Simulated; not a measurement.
# In3W: one candidate structure, part 2 of 4

Aim: relax In3W from this start, A15 type (Pm-3n, No. 223), and see where it ends.

DFT PBE, scalar-relativistic, plane waves, PAW. The steps go on from the part before.

### Step 3. A loose first relaxation (candidate A)

Input file input.yaml:

```yaml
crystal:
  lattice:
    - [5.6856465865, 0.0, 0.0]
    - [0.0, 5.6856465865, 0.0]
    - [0.0, 0.0, 5.6856465865]
  atoms:
    - { symbol: In, position: [0.0, 0.5, 0.25] }
    - { symbol: In, position: [0.0, 0.5, 0.75] }
    - { symbol: In, position: [0.25, 0.0, 0.5] }
    - { symbol: In, position: [0.75, 0.0, 0.5] }
    - { symbol: In, position: [0.5, 0.75, 0.0] }
    - { symbol: In, position: [0.5, 0.25, 0.0] }
    - { symbol: W, position: [0.0, 0.0, 0.0] }
    - { symbol: W, position: [0.5, 0.5, 0.5] }
basis:
  ecutwfc: 420
kpoints:
  mp_grid: { grid: [4, 4, 4] }
hamiltonian:
  xc: pbe
scf:
  occupations: { method: gaussian, width: 0.1 }
  lower_state_search: "off"
output:
  forces: true
  stress: true
  eigenvalues: true
relax:
  adjacent_minimum: "off"
  f_tol: 0.04
  max_steps: 70
  cell: { stress_tol: 0.4 }
```

Command:

```sh
> dft run input.yaml --threads 1 --pin off --max-ram 2560MiB --backend cpu --events-out ev --progress --plain --runs-dir out
```

What it wrote:

```text
Warning: RAYON_NUM_THREADS=1 ignored (pool sized by the plan → 1); use --threads N
Engine: dft, aarch64-unknown-linux-gnu
Pseudopotentials: kind: paw
Pseudopotential: In, paw, valence charge 13, recommended cutoff 420 eV (normal), In.paw
Pseudopotential: W, paw, valence charge 14, recommended cutoff 420 eV (normal), W.paw
Functional definition: PBE
  parameter kappa = 0.804
  parameter beta = 0.06672455060314922
  exchange = pbe_x(kappa = kappa, mu = beta*pi^2/3)
  correlation = pbe_c(beta = beta)
Crystal: 8 atoms, lattice volume = 183.797 Å³
Basis set: ecut = 420 eV, 3695 PW (Γ), exchange–correlation on 80×80×80 points (8 copies of the dense FFT grid, shifted against one another)
Bands: 64, of which v1, the nominal top of the filled ones, is band 53 counted from 1 (52 counted from 0)
Symmetry: 48 space group operations
Space group: Pm-3n (ITA 223), of the structure as read, at distance tolerance 5.7e-5 Å
k-points: 10 of 64
Non-local potential: In, projectors of the file, l = 0: 2, l = 1: 2, l = 2: 2, l = 3: 2
Non-local potential: W, projectors of the file, l = 0: 3, l = 1: 2, l = 2: 2, l = 3: 1
PAW form: soft (Blöchl's): semilocal exchange-correlation on the pseudo side does not see the compensation charge
PAW one-centre angular grid: In, 590 points (default); XC on 64 Gauss nodes
PAW one-centre angular grid: W, 590 points (default); XC on 64 Gauss nodes
Initial density: superposition of atomic densities (neutral atoms: chi_scale 0, normalization atom), corrected by the library's trained network
Initial wavefunctions: pseudopotential atomic-orbital guess
Functional: x = pbe(κ = 0.804, μ = 0.2195149727645171), c = pbe(β = 0.06672455060314922)
SCF iter   1: F=—  HF=-54350.725194 eV  |F-HF|=—  |Δ(HF+E_count)|=         —  Δρ=9.10e-3  dr2=2.46e-1  ethr=1.77e-3  ⟨swp⟩=6.2  Hψ=2309  notcnv=0  defer=2
preconditioner: auto → Kerker (q_TF=auto, 2.489 Å⁻¹)  [metal: Δε(μ)=0.060 eV  Ē_g=12.815 eV  σ=0.100 eV  W_gap=0.32  n_scr=56 (ndim 8)  ℏωp=26.0 eV  f_vac=0.000  D(μ)=13.37/eV (n_scr^D=146)]
SCF iter   2: F=—  HF=-54350.700859 eV  |F-HF|=—  |Δ(HF+E_count)|=   2.43e-2  Δρ=5.03e-3  dr2=7.78e-2  ethr=2.32e-4  ⟨swp⟩=1.0  Hψ=740  notcnv=0  defer=2
SCF iter   3: F=—  HF=-54350.689760 eV  |F-HF|=—  |Δ(HF+E_count)|=   1.11e-2  Δρ=6.19e-4  dr2=9.30e-4  ethr=7.33e-5  ⟨swp⟩=2.0  Hψ=701  notcnv=0  defer=2
SCF iter   4: F=—  HF=-54350.689637 eV  |F-HF|=—  |Δ(HF+E_count)|=   1.23e-4  Δρ=2.00e-4  dr2=1.45e-4  ethr=8.77e-7  ⟨swp⟩=2.0  Hψ=1124  notcnv=0  defer=2
SCF iter   5: F=—  HF=-54350.689607 eV  |F-HF|=—  |Δ(HF+E_count)|=   3.02e-5  Δρ=3.87e-5  dr2=3.13e-6  ethr=1.36e-7  ⟨swp⟩=2.0  Hψ=707  notcnv=0  defer=2
SCF iter   6: F=—  HF=-54350.689580 eV  |F-HF|=—  |Δ(HF+E_count)|=   2.67e-5  Δρ=1.72e-5  dr2=7.89e-7  ethr=2.95e-9  ⟨swp⟩=2.0  Hψ=1026  notcnv=0  defer=2
SCF iter   7: F=-54350.689580 eV  HF=-54350.689580 eV  |F-HF|=4.66e-10  |Δ(HF+E_count)|=   5.58e-8  Δρ=3.00e-6  dr2=1.48e-8  ethr=9.43e-11  ⟨swp⟩=8.6  Hψ=2760  notcnv=0
SCF 1 converged in 7 iterations: F = -54350.689580 eV  dr2 = 1.48e-8
relax step   1: F+E_penalty+E_count = -54350.68957982 eV  Δ(F+E_penalty+E_count) = +0.000e0 eV  max|allowed force component| = 2.660e-17 eV/Å  Δτ_max = 0.0000 Å  P = -5.617 GPa  Ω = 183.797 Å³  (7 SCF iters, dr2 threshold 1.00e-7 eV, accepted)
Crystal: 8 atoms, lattice volume = 157.750 Å³
Basis set: ecut = 420 eV, 3071 PW (Γ), exchange–correlation on 80×80×80 points (8 copies of the dense FFT grid, shifted against one another)
Initial density: handed on by an earlier stage of this run
Initial wavefunctions: those handed on with the density
iter 1 solved again at ethr=1.42e-4 eV; its pass at ethr=3.10e-3 eV (dr2=1.50e-1 eV) is discarded
SCF iter   1: F=—  HF=-54350.611681 eV  |F-HF|=—  |Δ(HF+E_count)|=         —  Δρ=6.14e-3  dr2=1.47e-1  ethr=1.42e-4  ⟨swp⟩=1.8  Hψ=3489  notcnv=0
preconditioner: auto → Kerker (q_TF=auto, 2.553 Å⁻¹)  [metal: Δε(μ)=0.009 eV  Ē_g=13.341 eV  σ=0.100 eV  W_gap=0.05  n_scr=32 (ndim 8)  ℏωp=28.0 eV  f_vac=0.000  D(μ)=18.88/eV (n_scr^D=256)]
SCF iter   2: F=—  HF=-54350.596057 eV  |F-HF|=—  |Δ(HF+E_count)|=   1.56e-2  Δρ=3.62e-3  dr2=4.65e-2  ethr=1.39e-4  ⟨swp⟩=1.0  Hψ=640  notcnv=0
SCF iter   3: F=—  HF=-54350.588555 eV  |F-HF|=—  |Δ(HF+E_count)|=   7.50e-3  Δρ=6.70e-4  dr2=8.95e-4  ethr=4.39e-5  ⟨swp⟩=2.0  Hψ=710  notcnv=0
SCF iter   4: F=—  HF=-54350.588407 eV  |F-HF|=—  |Δ(HF+E_count)|=   1.48e-4  Δρ=1.51e-4  dr2=3.41e-5  ethr=8.45e-7  ⟨swp⟩=2.8  Hψ=1081  notcnv=0
SCF iter   5: F=—  HF=-54350.588426 eV  |F-HF|=—  |Δ(HF+E_count)|=   1.93e-5  Δρ=2.44e-5  dr2=7.96e-7  ethr=3.22e-8  ⟨swp⟩=2.0  Hψ=709  notcnv=0
SCF iter   6: F=-54350.588426 eV  HF=-54350.588426 eV  |F-HF|=2.62e-8  |Δ(HF+E_count)|=   2.35e-8  Δρ=5.59e-6  dr2=6.46e-8  ethr=7.51e-10  ⟨swp⟩=4.2  Hψ=2695  notcnv=0
SCF 2 converged in 6 iterations: F = -54350.588426 eV  dr2 = 6.46e-8
relax step   2: F+E_penalty+E_count = -54350.58842586 eV  Δ(F+E_penalty+E_count) = +1.012e-1 eV  max|allowed force component| = 3.284e-16 eV/Å  Δτ_max = 0.0000 Å  P = +9.143 GPa  Ω = 157.750 Å³  energy of the carried Pulay correction = +9.355e-3 eV  (6 SCF iters, dr2 threshold 8.00e-7 eV, rejected (line search))
Crystal: 8 atoms, lattice volume = 172.932 Å³
Basis set: ecut = 420 eV, 3407 PW (Γ), exchange–correlation on 80×80×80 points (8 copies of the dense FFT grid, shifted against one another)
iter 1 solved again at ethr=8.48e-5 eV; its pass at ethr=3.10e-3 eV (dr2=8.99e-2 eV) is discarded
SCF iter   1: F=—  HF=-54350.942046 eV  |F-HF|=—  |Δ(HF+E_count)|=         —  Δρ=4.35e-3  dr2=8.96e-2  ethr=8.48e-5  ⟨swp⟩=1.6  Hψ=3364  notcnv=0
preconditioner: auto → Kerker (q_TF=auto, 2.515 Å⁻¹)  [metal: Δε(μ)=0.032 eV  Ē_g=13.065 eV  σ=0.100 eV  W_gap=0.18  n_scr=32 (ndim 8)  ℏωp=26.8 eV  f_vac=0.000  D(μ)=14.26/eV (n_scr^D=170)]
SCF iter   2: F=—  HF=-54350.932190 eV  |F-HF|=—  |Δ(HF+E_count)|=   9.86e-3  Δρ=2.47e-3  dr2=2.71e-2  ethr=8.46e-5  ⟨swp⟩=1.0  Hψ=640  notcnv=0
SCF iter   3: F=—  HF=-54350.927814 eV  |F-HF|=—  |Δ(HF+E_count)|=   4.38e-3  Δρ=4.95e-4  dr2=4.38e-4  ethr=2.56e-5  ⟨swp⟩=2.0  Hψ=717  notcnv=0
SCF iter   4: F=—  HF=-54350.927727 eV  |F-HF|=—  |Δ(HF+E_count)|=   8.74e-5  Δρ=1.28e-4  dr2=2.09e-5  ethr=4.13e-7  ⟨swp⟩=3.0  Hψ=1192  notcnv=0
SCF iter   5: F=—  HF=-54350.927723 eV  |F-HF|=—  |Δ(HF+E_count)|=   3.96e-6  Δρ=2.21e-5  dr2=6.13e-7  ethr=1.98e-8  ⟨swp⟩=3.0  Hψ=1166  notcnv=0
SCF iter   6: F=—  HF=-54350.927729 eV  |F-HF|=—  |Δ(HF+E_count)|=   6.27e-6  Δρ=5.64e-6  dr2=6.75e-8  ethr=5.78e-10  ⟨swp⟩=2.2  Hψ=831  notcnv=0
SCF iter   7: F=-54350.927729 eV  HF=-54350.927729 eV  |F-HF|=5.75e-10  |Δ(HF+E_count)|=  2.04e-10  Δρ=1.07e-6  dr2=2.62e-9  ethr=4.83e-12  ⟨swp⟩=4.1  Hψ=2503  notcnv=0
SCF 3 converged in 7 iterations: F = -54350.927729 eV  dr2 = 2.62e-9
relax step   3: F+E_penalty+E_count = -54350.92772934 eV  Δ(F+E_penalty+E_count) = -2.381e-1 eV  max|allowed force component| = 1.129e-16 eV/Å  Δτ_max = 0.0000 Å  P = -1.002 GPa  Ω = 172.932 Å³  energy of the carried Pulay correction = +3.616e-3 eV  (7 SCF iters, accepted)
Crystal: 8 atoms, lattice volume = 171.105 Å³
iter 1 solved again at ethr=6.29e-7 eV; its pass at ethr=3.10e-3 eV (dr2=6.67e-4 eV) is discarded
SCF iter   1: F=—  HF=-54350.934461 eV  |F-HF|=—  |Δ(HF+E_count)|=         —  Δρ=3.84e-4  dr2=6.17e-4  ethr=6.29e-7  ⟨swp⟩=3.0  Hψ=2811  notcnv=0
preconditioner: auto → Kerker (q_TF=auto, 2.519 Å⁻¹)  [metal: Δε(μ)=0.027 eV  Ē_g=13.029 eV  σ=0.100 eV  W_gap=0.15  n_scr=32 (ndim 8)  ℏωp=26.9 eV  f_vac=0.000  D(μ)=15.78/eV (n_scr^D=202)]
SCF iter   2: F=—  HF=-54350.934399 eV  |F-HF|=—  |Δ(HF+E_count)|=   6.15e-5  Δρ=2.32e-4  dr2=1.97e-4  ethr=5.82e-7  ⟨swp⟩=1.0  Hψ=640  notcnv=0
SCF iter   3: F=—  HF=-54350.934367 eV  |F-HF|=—  |Δ(HF+E_count)|=   3.17e-5  Δρ=4.60e-5  dr2=3.89e-6  ethr=1.86e-7  ⟨swp⟩=2.0  Hψ=715  notcnv=0
iter 4 did not close the SCF: its close was put off for the readings that it lacked (scf_convergence_deferred on its scf_iter line)
SCF iter   4: F=-54350.934367 eV  HF=-54350.934367 eV  |F-HF|=8.43e-8  |Δ(HF+E_count)|=   6.46e-7  Δρ=1.16e-5  dr2=2.12e-7  ethr=3.67e-9  ⟨swp⟩=3.0  Hψ=1241  notcnv=0
iter 5 did not close the SCF: its close was put off for the readings that it lacked (scf_convergence_deferred on its scf_iter line)
SCF iter   5: F=-54350.934367 eV  HF=-54350.934367 eV  |F-HF|=1.08e-9  |Δ(HF+E_count)|=   2.71e-8  Δρ=1.83e-6  dr2=4.19e-9  ethr=2.00e-10  ⟨swp⟩=2.8  Hψ=1073  notcnv=0
SCF iter   6: F=-54350.934367 eV  HF=-54350.934367 eV  |F-HF|=1.46e-11  |Δ(HF+E_count)|=   1.25e-9  Δρ=4.34e-7  dr2=3.69e-10  ethr=3.95e-12  ⟨swp⟩=1.3  Hψ=1440  notcnv=0
SCF 4 converged in 6 iterations: F = -54350.934367 eV  dr2 = 3.69e-10
relax step   4: F+E_penalty+E_count = -54350.93436675 eV  Δ(F+E_penalty+E_count) = -6.637e-3 eV  max|allowed force component| = 1.028e-16 eV/Å  Δτ_max = 0.0000 Å  P = -0.038 GPa  Ω = 171.105 Å³  energy of the carried Pulay correction = +4.262e-3 eV  (6 SCF iters, dr2 threshold 8.00e-7 eV, accepted)
Initial wavefunctions: pseudopotential atomic-orbital guess (no wavefunctions were taken with the density)
iter 1 solved again at ethr=6.23e-8 eV; its pass at ethr=3.10e-3 eV (dr2=6.60e-5 eV) is discarded
SCF iter   1: F=—  HF=-54350.929980 eV  |F-HF|=—  |Δ(HF+E_count)|=         —  Δρ=1.51e-4  dr2=6.63e-6  ethr=6.23e-8  ⟨swp⟩=3.0  Hψ=4081  notcnv=0
preconditioner: auto → Kerker (q_TF=auto, 2.519 Å⁻¹)  [metal: Δε(μ)=0.027 eV  Ē_g=13.035 eV  σ=0.100 eV  W_gap=0.15  n_scr=32 (ndim 8)  ℏωp=26.9 eV  f_vac=0.000  D(μ)=15.68/eV (n_scr^D=178)]
SCF iter   2: F=—  HF=-54350.930000 eV  |F-HF|=—  |Δ(HF+E_count)|=   1.97e-5  Δρ=7.56e-5  dr2=1.66e-6  ethr=6.25e-9  ⟨swp⟩=2.0  Hψ=940  notcnv=0
SCF iter   3: F=—  HF=-54350.930001 eV  |F-HF|=—  |Δ(HF+E_count)|=   1.12e-6  Δρ=1.58e-5  dr2=1.54e-7  ethr=1.57e-9  ⟨swp⟩=2.0  Hψ=1023  notcnv=0
iter 4 did not close the SCF: its close was put off for the readings that it lacked (scf_convergence_deferred on its scf_iter line)
SCF iter   4: F=-54350.930001 eV  HF=-54350.930001 eV  |F-HF|=4.80e-10  |Δ(HF+E_count)|=   2.00e-8  Δρ=9.46e-7  dr2=6.87e-10  ethr=1.45e-10  ⟨swp⟩=2.0  Hψ=1073  notcnv=0
iter 5 did not close the SCF: its close was put off for the readings that it lacked (scf_convergence_deferred on its scf_iter line)
SCF iter   5: F=-54350.930001 eV  HF=-54350.930001 eV  |F-HF|=2.91e-11  |Δ(HF+E_count)|=  5.68e-10  Δρ=2.29e-7  dr2=7.59e-11  ethr=1.00e-12  ⟨swp⟩=2.6  Hψ=1148  notcnv=0
SCF iter   6: F=-54350.930001 eV  HF=-54350.930001 eV  |F-HF|=1.46e-11  |Δ(HF+E_count)|=  2.18e-11  Δρ=4.46e-8  dr2=4.55e-12  ethr=1.00e-12  ⟨swp⟩=1.3  Hψ=1355  notcnv=0
SCF 5 converged in 6 iterations: F = -54350.930001 eV  dr2 = 4.55e-12
relax step   5: F+E_penalty+E_count = -54350.93000079 eV  Δ(F+E_penalty+E_count) = +4.366e-3 eV  max|allowed force component| = 2.240e-16 eV/Å  Δτ_max = 0.0000 Å  P = -0.040 GPa  Ω = 171.105 Å³  stress off target by 4.01e-2 GPa  SCF on the basis re-selected at this cell (its energy is not comparable with the rows above)  (6 SCF iters)
basis re-selected at this cell: Δ(F+E_penalty+E_count) = +4.366e-3 eV, ΔP = -0.002 GPa vs the last step (what re-selecting the basis moved, of the pressure what is left beyond the Pulay correction that the steps carried, after the strain that the cell walked since its last selection, with what the two solves' SCF thresholds leave and, on support functions, any second-order correction that the steps lacked; it is no measure of the basis error at this ecutwfc). This SCF's stress stands 4.01e-2 GPa from its target on what of the cell is left free (relax.cell.stress_tol is 4.00e-1 GPa) and its largest allowed force component is 2.24e-16 eV/Å (relax.f_tol is 4.00e-2 eV/Å): within both
SCF converged after 6 iterations
Free energy (F): -54350.930001 eV
Harris-Foulkes:  -54350.930001 eV  (|F-HF|=1.46e-11)
Internal energy: -54350.851613 eV  (E = F + TS)
E sigma→0 (E₀):  -54350.890807 eV
Entropy (-TS):   -0.078388 eV (-9.799 meV/atom)
Fermi energy:    13.516035 eV
--- Per-component energies (eV) ---
  E_band       = -265.452811
  E_kinetic    = 2353.266467
  E_local      = -7374.848246  (includes V_loc(G=0)·N_el)
  E_nonlocal   = 2207.094678
  E_hartree    = 2844.538896
  E_xc         = -1823.223030
  E_vxc        = -1070.666240  (∫ρ·V_xc dr)
  E_paw        = -42054.063658  (= ΣΔE_a)
  E_vpaw       = -2069.377411  (= ΣTr[D̂ρ^β])
  E_aug_tail   = 0.000024  (compensation charges beyond the density's cutoff)
  E_ewald      = -10503.616744
  E_smearing   = -0.078388  (= −TS)
  E_closure    = 0.000000  (closes the sum)
  Σ components = -54350.930001   (vs F -54350.930001, Δ=0.00e0)
--- Forces (eV/Å), atoms counted from 1 ---
  atom   1  In     0.00000000     0.00000000    -0.00000000
  atom   2  In    -0.00000000    -0.00000000     0.00000000
  atom   3  In    -0.00000000    -0.00000000     0.00000000
  atom   4  In     0.00000000     0.00000000    -0.00000000
  atom   5  In    -0.00000000     0.00000000     0.00000000
  atom   6  In     0.00000000    -0.00000000    -0.00000000
  atom   7  W     -0.00000000    -0.00000000     0.00000000
  atom   8  W     -0.00000000     0.00000000    -0.00000000
  max |Σ_I F_I| component: 8.56e-17 eV/Å
--- Stress (GPa, compression-positive) ---
       -0.040089      -0.000000       0.000000
        0.000000      -0.040089      -0.000000
        0.000000      -0.000000      -0.040089
  P = ⅓ Tr σ = -0.0401 GPa (-0.401 kbar)
--- Band table (eV; the first three rows and the last of 10) ---
  k-point 0: bands = ["-60.2759", "-60.2759", "-24.4878", "-24.4878", "-24.4878", "-24.4865", "-24.4865", "-24.4865", "-1.4059", "-1.3922", "-1.3922", "-1.0956", "-1.0956", "-1.0956", "-0.8949", "-0.8949", "-0.8949", "-0.8277", "-0.7456", "-0.7200", "-0.7200", "-0.7024", "-0.7024", "-0.7024", "-0.5801", "-0.5801", "-0.5801", "-0.4718", "-0.4718", "-0.4240", "-0.4240", "-0.4240", "-0.4182", "-0.4182", "-0.4182", "-0.1977", "-0.1977", "-0.1977", "3.5806", "7.6107", "7.6107", "9.7137", "9.7137", "9.7137", "10.6342", "11.3799", "11.3799", "11.8817", "11.8817", "11.8817", "13.2193", "13.2193", "13.2193", "14.1804", "14.1804", "14.1804", "15.6425", "15.6425", "15.9999", "15.9999", "15.9999", "16.2612", "16.2612", "17.3127"]
  k-point 1: bands = ["-60.2759", "-60.2759", "-24.4877", "-24.4875", "-24.4875", "-24.4868", "-24.4866", "-24.4866", "-1.3993", "-1.3925", "-1.2255", "-1.0949", "-1.0584", "-1.0584", "-0.9530", "-0.8623", "-0.8623", "-0.8011", "-0.7156", "-0.7156", "-0.7119", "-0.7065", "-0.7048", "-0.7005", "-0.5949", "-0.5768", "-0.5768", "-0.5066", "-0.5033", "-0.5033", "-0.4974", "-0.4239", "-0.4239", "-0.4070", "-0.3999", "-0.3731", "-0.1835", "-0.1835", "3.9287", "6.5371", "7.9022", "9.6938", "9.9001", "9.9001", "10.2199", "11.2723", "11.2723", "11.6550", "12.0714", "12.2331", "13.0202", "13.4315", "13.5073", "13.5073", "14.8840", "15.0703", "15.0703", "15.4465", "15.4465", "15.5806", "15.8618", "16.7591", "17.2152", "18.1000"]
  k-point 2: bands = ["-60.2759", "-60.2759", "-24.4874", "-24.4874", "-24.4871", "-24.4871", "-24.4870", "-24.4870", "-1.3947", "-1.3947", "-1.0505", "-1.0505", "-1.0230", "-1.0230", "-0.8091", "-0.8091", "-0.8015", "-0.8015", "-0.7425", "-0.7425", "-0.6911", "-0.6911", "-0.6809", "-0.6809", "-0.6629", "-0.6629", "-0.6328", "-0.6328", "-0.5685", "-0.5685", "-0.5250", "-0.5250", "-0.4262", "-0.4262", "-0.3931", "-0.3931", "-0.1721", "-0.1721", "4.9615", "4.9615", "8.7830", "8.7830", "10.4347", "10.4347", "10.4534", "10.4534", "10.9471", "10.9471", "12.5404", "12.5404", "12.6566", "12.6566", "14.2380", "14.2380", "14.3925", "14.3925", "15.3897", "15.3897", "16.5557", "16.5557", "16.7686", "16.7686", "17.5518", "17.5518"]
  k-point 9: bands = ["-60.2759", "-60.2759", "-24.4873", "-24.4873", "-24.4873", "-24.4873", "-24.4873", "-24.4873", "-0.8406", "-0.8406", "-0.8406", "-0.8406", "-0.8406", "-0.8406", "-0.8108", "-0.8108", "-0.8108", "-0.8108", "-0.8108", "-0.8108", "-0.7564", "-0.7564", "-0.7564", "-0.7564", "-0.6846", "-0.6846", "-0.6206", "-0.6206", "-0.6206", "-0.6206", "-0.6206", "-0.6206", "-0.5489", "-0.5489", "-0.5489", "-0.5489", "-0.5489", "-0.5489", "7.3434", "7.3434", "7.3434", "7.3434", "7.3434", "7.3434", "9.0798", "9.0798", "12.8384", "12.8384", "12.8384", "12.8384", "13.7550", "13.7550", "13.7550", "13.7550", "13.7550", "13.7550", "17.6889", "17.6889", "17.6889", "17.6889", "17.6889", "17.6889", "19.3956", "19.3956"]
--- Relaxed structure (4 steps of the walk, 3 accepted, 1 SCFs on fresh bases) ---
  F+E_penalty+E_count = -54350.93000079 eV   max|allowed force component| = 2.240e-16 eV/Å   (the final SCF, on the basis selected at the relaxed cell)
  cell:  # Å, volume = 171.1050 Å³
    - [5.5516353422973825, 1.0913603018194337e-33, 6.419766481290786e-35]
    - [1.0913603018194337e-33, 5.5516353422973825, 0.0]
    - [-9.629649721936178e-34, 0.0, 5.5516353422973825]
  atoms:
    - { symbol: In, position: [-5.305972954972933e-35, 0.5, 0.25] }
    - { symbol: In, position: [-4.1415699124851087e-35, 0.5, 0.7500000000000001] }
    - { symbol: In, position: [0.25, -2.413710473490389e-35, 0.5] }
    - { symbol: In, position: [0.7500000000000001, 3.7964390864446824e-35, 0.5] }
    - { symbol: In, position: [0.5, 0.7500000000000001, 6.174864619253621e-37] }
    - { symbol: In, position: [0.5, 0.25, 3.440281716441305e-36] }
    - { symbol: W, position: [2.209719410175761e-35, 3.5615737000337855e-36, 3.440281716441305e-36] }
    - { symbol: W, position: [0.5, 0.5, 0.5] }
```

Wall time 50 s (1 thread of Arm Neoverse V1, shared host); peak memory 0.46 GiB.

Step by step:

| step | energy from step 1 (eV/cell) | largest force component (eV/Å) | pressure (GPa) | volume (Å³) |
| --- | --- | --- | --- | --- |
| 1 | 0.0000 | 0.0000 | -5.62 | 183.80 |
| 2 | 0.1012 | 0.0000 | 9.14 | 157.75 |
| 3 | -0.2381 | 0.0000 | -1.00 | 172.93 |
| 4 | -0.2448 | 0.0000 | -0.04 | 171.11 |
| 5 | -0.2404 | 0.0000 | -0.04 | 171.11 |

Step 1 is the start. Step 5 repeats the geometry before it on a plane-wave basis chosen anew for that cell, so its energy need not be comparable with the rows above. Step 2 was tried and not accepted.

|  | before | after | change |
| --- | --- | --- | --- |
| a (Å) | 5.686 | 5.552 | -2.4 % |
| b (Å) | 5.686 | 5.552 | -2.4 % |
| c (Å) | 5.686 | 5.552 | -2.4 % |
| volume (Å³/atom) | 22.97 | 21.39 | -6.9 % |
| shortest distance (Å) | 2.843 | 2.776 | -2.4 % |
| space group (0.01 Å) | Pm-3n | Pm-3n | same |

Forces and stress were held to the start's 48 operations: a distortion of lower symmetry was not tested.

(Continued in part 3 of 4.)
